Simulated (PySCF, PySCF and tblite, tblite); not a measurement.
**C₉H₉ClOSi: telling isomers apart by computed NMR**

Can the signals of one isomer of C₉H₉ClOSi be assigned among several candidates?

Computed with tblite 0.8.0 (tight binding) and PySCF 2.14.0 (DFT, with response routines of our own); each step states its level. Atoms count from 0 throughout.

### Step 1. The starting structure

21 atoms, charge 0, multiplicity 1; geometry from: MMFF94s geometry. This is the first candidate.

Bonds of the start (Å): C0–C1 1.48, C0–H12 1.11, C0–H13 1.12, C0–H14 1.12, C10–Cl11 1.71, C1–C10 1.36, C1–O2 1.36, C3–C4 1.38, C3–C9 1.41, C4–C5 1.38, C4–H15 1.08, C5–C6 1.39, C5–H16 1.08, C6–C7 1.39, C6–H17 1.08, C7–C9 1.40, C7–Si8 1.89, C9–C10 1.43, O2–C3 1.36, Si8–H18 1.46, Si8–H19 1.47, Si8–H20 1.46.

### Step 2. GFN2-xTB relaxation, isomer A, conformer 1

What the job is given:

```
{"job": {"xc": "GFN2-xTB", "basis": "xTB", "kind": "relax"}, "charge": 0, "multiplicity": 1}
C      3.491400     0.651600     0.522400
C      2.089400     0.228200     0.277600
O      1.850500    -1.068900    -0.052300
C      0.511100    -1.197500    -0.226200
C     -0.185300    -2.344500    -0.568100
C     -1.556200    -2.224200    -0.686700
C     -2.201600    -1.007400    -0.471900
C     -1.526400     0.153300    -0.128700
Si    -2.429900     1.786700     0.155600
C     -0.138500     0.033300    -0.008100
C      0.924300     0.933000     0.316700
Cl     0.772500     2.595700     0.690500
H      4.126400    -0.255400     0.626900
H      3.541200     1.268600     1.450700
H      3.861000     1.268000    -0.333700
H      0.326800    -3.278800    -0.731300
H     -2.142000    -3.091700    -0.951500
H     -3.276100    -0.970500    -0.578300
H     -2.221000     2.237800     1.531600
H     -3.855000     1.522100    -0.060700
H     -1.967700     2.785200    -0.808800
```

Started as:

```console
$ OMP_NUM_THREADS=1 python ens_run.py task.json out
```

One launch serves the whole session.

The program printed:

```text
step      E/eV     max force
  0    -931.11199    0.866
  1    -931.13758    0.448
  2    -931.14704    0.260
  3    -931.14813    0.157
  4    -931.14873    0.063
  5    -931.14881    0.031
  6    -931.14885    0.014
  7    -931.14887    0.010
  8    -931.14888    0.009
  9    -931.14889    0.006
 10    -931.14889    0.006
 11    -931.14890    0.006
 12    -931.14890    0.006
 13    -931.14891    0.005
 14    -931.14891    0.006
 15    -931.14892    0.007
 16    -931.14892    0.006
 17    -931.14893    0.009
 18    -931.14894    0.011
 19    -931.14896    0.012
 20    -931.14898    0.011
 21    -931.14901    0.012
 22    -931.14903    0.016
 23    -931.14906    0.016
 24    -931.14910    0.019
 25    -931.14914    0.020
 26    -931.14917    0.017
 27    -931.14921    0.016
 28    -931.14927    0.024
 29    -931.14936    0.034
 30    -931.14950    0.037
 31    -931.14966    0.031
 32    -931.14979    0.034
 33    -931.14975    0.050
 34    -931.14997    0.031
 35    -931.15006    0.026
 36    -931.15028    0.036
 37    -931.15045    0.040
 38    -931.15054    0.080
 39    -931.15096    0.045
 40    -931.15123    0.031
 41    -931.15138    0.083
 42    -931.15168    0.032
 43    -931.15184    0.033
 44    -931.15211    0.105
 45    -931.15243    0.029
 46    -931.15257    0.028
 47    -931.15243    0.164
 48    -931.15315    0.026
 49    -931.15334    0.029
 50    -931.15360    0.081
 51    -931.15377    0.023
 52    -931.15385    0.018
 53    -931.15398    0.024
 54    -931.15406    0.026
 55    -931.15427    0.028
 56    -931.15448    0.033
 57    -931.15471    0.034
 58    -931.15491    0.031
 59    -931.15503    0.070
 60    -931.15528    0.037
 61    -931.15551    0.028
 62    -931.15592    0.075
 63    -931.15607    0.030
 64    -931.15621    0.022
 65    -931.15637    0.082
 66    -931.15658    0.014
 67    -931.15667    0.015
 68    -931.15684    0.040
 69    -931.15691    0.017
 70    -931.15696    0.015
 71    -931.15704    0.014
 72    -931.15709    0.017
 73    -931.15714    0.015
 74    -931.15720    0.014
 75    -931.15726    0.012
 76    -931.15730    0.011
 77    -931.15733    0.016
 78    -931.15738    0.014
 79    -931.15744    0.014
 80    -931.15750    0.011
 81    -931.15754    0.011
 82    -931.15756    0.012
 83    -931.15759    0.013
 84    -931.15763    0.013
 85    -931.15767    0.012
 86    -931.15771    0.013
 87    -931.15773    0.018
 88    -931.15776    0.018
 89    -931.15780    0.015
 90    -931.15782    0.011
 91    -931.15785    0.010
 92    -931.15787    0.010
 93    -931.15788    0.011
 94    -931.15789    0.010
 95    -931.15790    0.006
 96    -931.15791    0.006
 97    -931.15792    0.006
 98    -931.15793    0.007
 99    -931.15794    0.008
100    -931.15795    0.007
101    -931.15796    0.007
102    -931.15797    0.005
103    -931.15797    0.007
104    -931.15798    0.007
105    -931.15799    0.008
106    -931.15800    0.007
107    -931.15801    0.006
108    -931.15802    0.006
109    -931.15802    0.005
110    -931.15803    0.005
111    -931.15803    0.005
112    -931.15804    0.004
```

Gain 0.046 eV; displacement 0.30 Å root mean square.

### Step 3. Shieldings, isomer A, conformer 1: B97-2/6-31G*

What the job is given:

```
{"job": {"xc": "B97-2", "basis": "6-31G*", "kind": "nmr", "pop": true}, "charge": 0, "multiplicity": 1}
C      3.491216     0.653927     0.517570
C      2.091551     0.231689     0.266855
O      1.856182    -1.057219    -0.100430
C      0.516123    -1.186739    -0.268503
C     -0.177288    -2.325566    -0.642010
C     -1.549705    -2.207835    -0.747321
C     -2.199433    -1.002191    -0.488587
C     -1.526709     0.150251    -0.113378
Si    -2.436704     1.767886     0.233292
C     -0.137683     0.033085    -0.007614
C      0.923559     0.928540     0.336716
Cl     0.754694     2.578248     0.759697
H      3.936058     0.041654     1.300778
H      3.504138     1.696154     0.821815
H      4.090322     0.532679    -0.384110
H      0.337244    -3.252021    -0.839244
H     -2.133410    -3.069055    -1.036288
H     -3.274888    -0.966829    -0.585732
H     -2.223468     2.168193     1.624453
H     -3.861503     1.505572     0.013521
H     -1.985408     2.804186    -0.695591
```

The program printed:

```text
coarse grid: 19688 points
cycle   1  E = -1173.1943550392  dE =  2.227e+00  |g| = 5.475e-01  |ddm| = 5.008e+00
cycle   2  E = -1173.1429443480  dE =  5.141e-02  |g| = 7.334e-01  |ddm| = 1.226e+00
cycle   3  E = -1173.2612933631  dE = -1.183e-01  |g| = 1.269e-01  |ddm| = 7.793e-01
cycle   4  E = -1173.2651457332  dE = -3.852e-03  |g| = 4.405e-02  |ddm| = 1.964e-01
cycle   5  E = -1173.2656204792  dE = -4.747e-04  |g| = 1.558e-02  |ddm| = 6.969e-02
cycle   6  E = -1173.2656759061  dE = -5.543e-05  |g| = 5.190e-03  |ddm| = 2.163e-02
cycle   7  E = -1173.2656827617  dE = -6.856e-06  |g| = 1.644e-03  |ddm| = 7.298e-03
final grid: 184104 points
cycle   8  E = -1173.1433234343  dE = -5.214e-05  |g| = 5.279e-03  |ddm| = 4.348e-02
cycle   9  E = -1173.1433136490  dE =  9.785e-06  |g| = 8.358e-03  |ddm| = 1.314e-02
cycle  10  E = -1173.1433301980  dE = -1.655e-05  |g| = 9.485e-04  |ddm| = 8.352e-03
cycle  11  E = -1173.1433304313  dE = -2.333e-07  |g| = 3.343e-04  |ddm| = 1.403e-03
cycle  12  E = -1173.1433304559  dE = -2.463e-08  |g| = 1.422e-04  |ddm| = 4.944e-04
cycle  13  E = -1173.1433304601  dE = -4.175e-09  |g| = 4.130e-05  |ddm| = 1.631e-04
cycle  14  E = -1173.1433304605  dE = -3.904e-10  |g| = 1.312e-05  |ddm| = 5.305e-05
converged SCF energy = -1173.1433304605

GIAO shielding tensors (ppm)
atom      isotropic    diamagn.    paramagn.     s11        s22        s33       span
  0 C      181.981     252.068     -70.087    171.553    178.218    196.173     24.619
  1 C       51.663     255.018    -203.354    -18.925     65.981    107.933    126.858
  2 O      109.591     405.158    -295.567     17.851     61.730    249.192    231.341
  3 C       53.508     258.290    -204.782    -12.325     44.254    128.595    140.920
  4 C       89.292     262.643    -173.352     18.443     66.962    182.471    164.029
  5 C       80.756     257.022    -176.266     -9.650     68.693    183.225    192.875
  6 C       71.175     257.977    -186.802    -26.326     64.542    175.310    201.636
  7 C       81.631     258.235    -176.604      8.527     41.098    195.267    186.740
  8 Si     453.378     884.307    -430.929    411.430    466.741    481.963     70.533
  9 C       69.856     257.127    -187.272      2.524     39.982    167.062    164.538
 10 C       82.107     267.748    -185.641     26.145    103.875    116.302     90.157
 11 Cl     861.597    1150.509    -288.913    707.305    878.553    998.932    291.627
 12 H       30.227      29.186       1.041     25.632     28.160     36.891     11.259
 13 H       29.923      29.891       0.032     23.732     32.175     33.863     10.131
 14 H       30.225      29.173       1.052     25.737     28.026     36.912     11.175
 15 H       25.337      29.814      -4.477     20.693     26.612     28.705      8.011
 16 H       25.297      27.677      -2.380     20.753     26.938     28.201      7.448
 17 H       25.074      29.687      -4.612     19.938     25.604     29.681      9.743
 18 H       27.316      30.910      -3.595     22.579     27.816     31.552      8.973
 19 H       27.954      29.943      -1.989     23.585     27.149     33.128      9.543
 20 H       27.302      30.921      -3.619     22.515     27.897     31.495      8.980
```

It took 46 s on 1 thread of Arm Neoverse V1, shared host.

In short: HOMO -5.97 eV, LUMO -0.77 eV; dipole 1.58 D.

### Step 4. Single-point energy, isomer A, conformer 1: PBE0/def2-SVP

Changed since step 3:

```diff
@@ -1,2 +1,2 @@
-{"job": {"xc": "B97-2", "basis": "6-31G*", "kind": "nmr", "pop": true}, "charge": 0, "multiplicity": 1}
+{"job": {"xc": "PBE0", "basis": "def2-SVP", "kind": "sp"}, "charge": 0, "multiplicity": 1}
 C      3.491216     0.653927     0.517570
```

The program printed:

```text
coarse grid: 19688 points
cycle   1  E = -1171.7738361266  dE =  2.200e+00  |g| = 5.126e-01  |ddm| = 5.719e+00
cycle   2  E = -1171.7314119652  dE =  4.242e-02  |g| = 6.790e-01  |ddm| = 1.266e+00
cycle   3  E = -1171.8332304874  dE = -1.018e-01  |g| = 1.088e-01  |ddm| = 7.641e-01
cycle   4  E = -1171.8359114724  dE = -2.681e-03  |g| = 4.501e-02  |ddm| = 1.870e-01
cycle   5  E = -1171.8364283016  dE = -5.168e-04  |g| = 1.295e-02  |ddm| = 7.096e-02
cycle   6  E = -1171.8364645334  dE = -3.623e-05  |g| = 4.763e-03  |ddm| = 1.995e-02
cycle   7  E = -1171.8364702869  dE = -5.754e-06  |g| = 1.282e-03  |ddm| = 6.822e-03
final grid: 184104 points
cycle   8  E = -1171.9854122708  dE = -3.104e-05  |g| = 1.015e-02  |ddm| = 5.468e-02
cycle   9  E = -1171.9853865837  dE =  2.569e-05  |g| = 1.537e-02  |ddm| = 2.383e-02
cycle  10  E = -1171.9854347236  dE = -4.814e-05  |g| = 1.805e-03  |ddm| = 1.446e-02
cycle  11  E = -1171.9854354663  dE = -7.426e-07  |g| = 4.043e-04  |ddm| = 2.406e-03
cycle  12  E = -1171.9854355042  dE = -3.791e-08  |g| = 1.585e-04  |ddm| = 6.757e-04
cycle  13  E = -1171.9854355107  dE = -6.465e-09  |g| = 4.218e-05  |ddm| = 2.617e-04
cycle  14  E = -1171.9854355111  dE = -4.209e-10  |g| = 1.677e-05  |ddm| = 6.787e-05
converged SCF energy = -1171.9854355111
```

Run time: 23 s. Hardware: 1 thread of Arm Neoverse V1, shared host.

This run: HOMO -6.36 eV, LUMO -0.95 eV; dipole 1.54 D.

### Step 5. Averages, isomer A: properties at B97-2/6-31G*

What the job is given:

```
{"job": {"study": "conf", "smiles": "Cc1oc2cccc([SiH3])c2c1Cl", "search": {"seed": 847, "n_embed": 45, "ff_keep": 10, "window": 2.5, "nmax": 2, "temps": [250, 298.15, 350], "t_ref": 298.15, "order": 0.001}, "level": {"nmr": {"xc": "B97-2", "basis": "6-31G*"}, "sp": {"xc": "PBE0", "basis": "def2-SVP"}}, "kind": "conf"}, "charge": 0, "multiplicity": 1}
C      3.491216     0.653927     0.517570
C      2.091551     0.231689     0.266855
O      1.856182    -1.057219    -0.100430
C      0.516123    -1.186739    -0.268503
C     -0.177288    -2.325566    -0.642010
C     -1.549705    -2.207835    -0.747321
C     -2.199433    -1.002191    -0.488587
C     -1.526709     0.150251    -0.113378
Si    -2.436704     1.767886     0.233292
C     -0.137683     0.033085    -0.007614
C      0.923559     0.928540     0.336716
Cl     0.754694     2.578248     0.759697
H      3.936058     0.041654     1.300778
H      3.504138     1.696154     0.821815
H      4.090322     0.532679    -0.384110
H      0.337244    -3.252021    -0.839244
H     -2.133410    -3.069055    -1.036288
H     -3.274888    -0.966829    -0.585732
H     -2.223468     2.168193     1.624453
H     -3.861503     1.505572     0.013521
H     -1.985408     2.804186    -0.695591
```

The program printed:

```text
conformer  sym    E(xTB)   E(DFT)   G(298.15 K)  weight  dipole/D
    1     Cs      0.000    0.000    0.000   1.0000    1.541

mean shielding (ppm) by class
class atoms           250 K   298.15 K      350 K
  0 C  0            181.981    181.981    181.981
  1 C  1             51.663     51.663     51.663
  2 O  2            109.591    109.591    109.591
  3 C  3             53.508     53.508     53.508
  4 C  4             89.292     89.292     89.292
  5 C  5             80.756     80.756     80.756
  6 C  6             71.175     71.175     71.175
  7 C  7             81.631     81.631     81.631
  8 Si 8            453.378    453.378    453.378
  9 C  9             69.856     69.856     69.856
 10 C  10            82.108     82.108     82.108
 11 Cl 11           861.597    861.597    861.597
 12 H  12,13,14      30.125     30.125     30.125
 13 H  15            25.337     25.337     25.337
 14 H  16            25.297     25.297     25.297
 15 H  17            25.074     25.074     25.074
 16 H  18,19,20      27.524     27.524     27.524
```

The search (ETKDG and KDG, MMFF94s, GFN2-xTB) embedded 45 structures, kept 1 distinct ones after the force field and 1 after xTB; 1 was carried on (window 2.5 kcal/mol at the search's own energies). Energies: PBE0/def2-SVP with D3(BJ).

The conformers at 298 K:

| no. | group | mirror pair | ΔE xTB | ΔE DFT | ΔG | weight (%) | μ (D) | A, B, C (GHz) |
| --- | --- | --- | --- | --- | --- | --- | --- | --- |
| 1 | Cs | no | 0.00 | 0.00 | 0.00 | 100.0 | 1.54 | 0.92, 0.75, 0.41 |

Energies in kcal/mol. ΔG holds xTB vibrations and rotation, symmetry numbers and mirror pairs.

Shifts against references run at the same level ($^{1}$H TMS 32.53, $^{29}$Si TMS 415.6, $^{17}$O H2O 323.6, $^{13}$C TMS 195.5 ppm of shielding), by class of atoms, at 298 K:

| atoms | environment | average |
| --- | --- | --- |
| C1 | substituted aromatic carbon next to the ring oxygen | 143.8 |
| C3 | ring-fusion aromatic carbon | 142.0 |
| C9 | ring-fusion aromatic carbon | 125.6 |
| C6 | aromatic CH | 124.3 |
| C5 | aromatic CH | 114.7 |
| C7 | substituted aromatic carbon | 113.8 |
| C10 | aromatic carbon bearing chlorine | 113.4 |
| C4 | aromatic CH | 106.2 |
| C0 | methyl carbon on an aromatic ring | 13.5 |
| H17 | hydrogen on an aromatic CH | 7.46 |
| H16 | hydrogen on an aromatic CH | 7.23 |
| H15 | hydrogen on an aromatic CH | 7.19 |
| H18, H19, H20 | hydrogen on a silicon bonded to C | 5.01 |
| H12, H13, H14 | hydrogen on a methyl carbon on an aromatic ring | 2.41 |
| O2 | aromatic ring oxygen | 214.0 |
| Si8 | silicon bonded to C, 3 H | -37.8 |
| Cl11 | chlorine bonded to C | 862 (σ) |

Effective distances for nuclear Overhauser effects, ⟨r⁻⁶⟩^(−1/6) over all pairs of two classes (Å): H16···H17 2.43; H15···H16 2.49; H17···H18 3.06.

### Step 6. GFN2-xTB relaxation, isomer B, conformer 1

What the job is given:

```
{"job": {"xc": "GFN2-xTB", "basis": "xTB", "kind": "relax"}, "charge": 0, "multiplicity": 1}
C     -1.395900    -2.808400    -0.361000
C     -0.813300    -1.432600    -0.196200
C      0.596000    -1.286100    -0.146700
C      1.201800    -0.014700     0.002200
Si     3.014300     0.245500     0.073800
C      0.332500     1.073000     0.130300
O      0.707900     2.383000     0.292500
C     -0.420500     3.123900     0.376000
C     -1.528600     2.310800     0.261100
C     -1.057900     0.980000     0.108500
C     -1.619700    -0.299200    -0.059900
Cl    -3.334000    -0.346300    -0.083800
H     -2.033900    -3.060100     0.512000
H     -0.624400    -3.574800    -0.446400
H     -2.009600    -2.837200    -1.271700
H      1.213000    -2.168300    -0.237600
H      3.434700     0.833500     1.370400
H      3.710200    -1.064200    -0.083400
H      3.463500     1.126500    -1.040300
H     -0.278600     4.184500     0.508800
H     -2.566600     2.648300     0.291100
```

The program printed:

```text
step      E/eV     max force
  0    -931.00189    1.827
  1    -931.11434    0.700
  2    -931.14216    0.423
  3    -931.16736    0.432
  4    -931.17928    0.293
  5    -931.18919    0.167
  6    -931.19258    0.116
  7    -931.19485    0.117
  8    -931.19686    0.089
  9    -931.19815    0.067
 10    -931.19888    0.070
 11    -931.19946    0.060
 12    -931.19992    0.052
 13    -931.20025    0.037
 14    -931.20025    0.037
 15    -931.20037    0.035
 16    -931.20058    0.026
 17    -931.20065    0.025
 18    -931.20079    0.032
 19    -931.20093    0.030
 20    -931.20103    0.028
 21    -931.20112    0.024
 22    -931.20121    0.025
 23    -931.20128    0.023
 24    -931.20134    0.021
 25    -931.20139    0.015
 26    -931.20142    0.012
 27    -931.20144    0.011
 28    -931.20146    0.009
 29    -931.20147    0.005
 30    -931.20148    0.005
 31    -931.20148    0.005
 32    -931.20149    0.005
 33    -931.20149    0.006
 34    -931.20150    0.004
 35    -931.20150    0.004
 36    -931.20150    0.003
```

Gain 0.200 eV; displacement 0.04 Å root mean square.

### Step 7. Shieldings, isomer B, conformer 1: B97-2/6-31G*

What the job is given:

```
{"job": {"xc": "B97-2", "basis": "6-31G*", "kind": "nmr", "pop": false}, "charge": 0, "multiplicity": 1}
C     -1.409769    -2.768510    -0.354676
C     -0.806117    -1.408399    -0.181957
C      0.583166    -1.243385    -0.144131
C      1.211454    -0.018462     0.012773
Si     3.077196     0.236869     0.068558
C      0.358095     1.071550     0.134344
O      0.719363     2.364113     0.296113
C     -0.427889     3.078342     0.368419
C     -1.529552     2.300286     0.259830
C     -1.045614     0.966104     0.103614
C     -1.619616    -0.293201    -0.056808
Cl    -3.340999    -0.443457    -0.097170
H     -2.047968    -3.008938     0.494811
H     -0.636462    -3.526599    -0.439494
H     -2.030276    -2.795500    -1.249625
H      1.197151    -2.126614    -0.243654
H      3.436660     0.831981     1.356402
H      3.708926    -1.075381    -0.083610
H      3.468578     1.123759    -1.027852
H     -0.322892     4.138074     0.498516
H     -2.552355     2.614314     0.285126
```

The program printed:

```text
coarse grid: 19688 points
cycle   1  E = -1173.1976271016  dE =  2.228e+00  |g| = 5.373e-01  |ddm| = 4.966e+00
cycle   2  E = -1173.1611964998  dE =  3.643e-02  |g| = 6.819e-01  |ddm| = 1.154e+00
cycle   3  E = -1173.2620265774  dE = -1.008e-01  |g| = 1.379e-01  |ddm| = 7.158e-01
cycle   4  E = -1173.2664414317  dE = -4.415e-03  |g| = 5.556e-02  |ddm| = 2.210e-01
cycle   5  E = -1173.2672140199  dE = -7.726e-04  |g| = 1.880e-02  |ddm| = 8.314e-02
cycle   6  E = -1173.2673007826  dE = -8.676e-05  |g| = 5.658e-03  |ddm| = 2.452e-02
cycle   7  E = -1173.2673082803  dE = -7.498e-06  |g| = 2.106e-03  |ddm| = 8.152e-03
final grid: 184104 points
cycle   8  E = -1173.1443030155  dE = -5.734e-05  |g| = 4.999e-03  |ddm| = 5.261e-02
cycle   9  E = -1173.1442936950  dE =  9.321e-06  |g| = 7.883e-03  |ddm| = 1.440e-02
cycle  10  E = -1173.1443095254  dE = -1.583e-05  |g| = 9.867e-04  |ddm| = 9.230e-03
cycle  11  E = -1173.1443097889  dE = -2.635e-07  |g| = 2.559e-04  |ddm| = 1.424e-03
cycle  12  E = -1173.1443098027  dE = -1.380e-08  |g| = 1.275e-04  |ddm| = 4.165e-04
cycle  13  E = -1173.1443098064  dE = -3.726e-09  |g| = 2.320e-05  |ddm| = 1.536e-04
cycle  14  E = -1173.1443098065  dE = -1.014e-10  |g| = 1.062e-05  |ddm| = 3.228e-05
converged SCF energy = -1173.1443098065

GIAO shielding tensors (ppm)
atom      isotropic    diamagn.    paramagn.     s11        s22        s33       span
  0 C      173.399     250.883     -77.484    158.484    170.814    190.898     32.413
  1 C       72.781     254.326    -181.546     -4.814     48.043    175.113    179.928
  2 C       70.573     262.499    -191.927    -17.965     73.280    156.403    174.368
  3 C       92.261     259.948    -167.686     33.089     49.826    193.869    160.781
  4 Si     460.608     884.733    -424.125    427.078    464.055    490.691     63.613
  5 C       46.958     260.748    -213.790    -24.966     45.096    120.743    145.709
  6 O      104.933     403.671    -298.738     12.294     53.576    248.929    236.634
  7 C       59.418     257.544    -198.126    -14.106     74.483    117.878    131.984
  8 C       94.819     261.874    -167.055     19.189     97.550    167.719    148.530
  9 C       75.285     257.704    -182.420     17.040     43.037    165.778    148.738
 10 C       68.278     269.042    -200.765      1.626     76.201    127.006    125.380
 11 Cl     785.110    1148.416    -363.306    621.733    782.536    951.060    329.327
 12 H       29.940      29.789       0.151     24.501     29.993     35.326     10.825
 13 H       30.500      30.194       0.306     24.596     30.619     36.286     11.690
 14 H       29.937      29.792       0.145     24.480     30.024     35.308     10.828
 15 H       25.244      33.718      -8.474     19.271     25.375     31.087     11.816
 16 H       27.657      30.617      -2.960     23.772     26.401     32.798      9.026
 17 H       28.005      30.570      -2.565     23.677     27.578     32.760      9.083
 18 H       27.655      30.615      -2.960     23.767     26.404     32.795      9.028
 19 H       25.028      27.942      -2.914     20.984     26.528     27.572      6.588
 20 H       25.758      29.455      -3.697     21.473     26.544     29.258      7.785
```

Wall time 42 s (1 thread of Arm Neoverse V1, shared host).

In short: HOMO -6.16 eV, LUMO -0.82 eV; dipole 0.38 D.

(Part 1 of 4 ends here.)
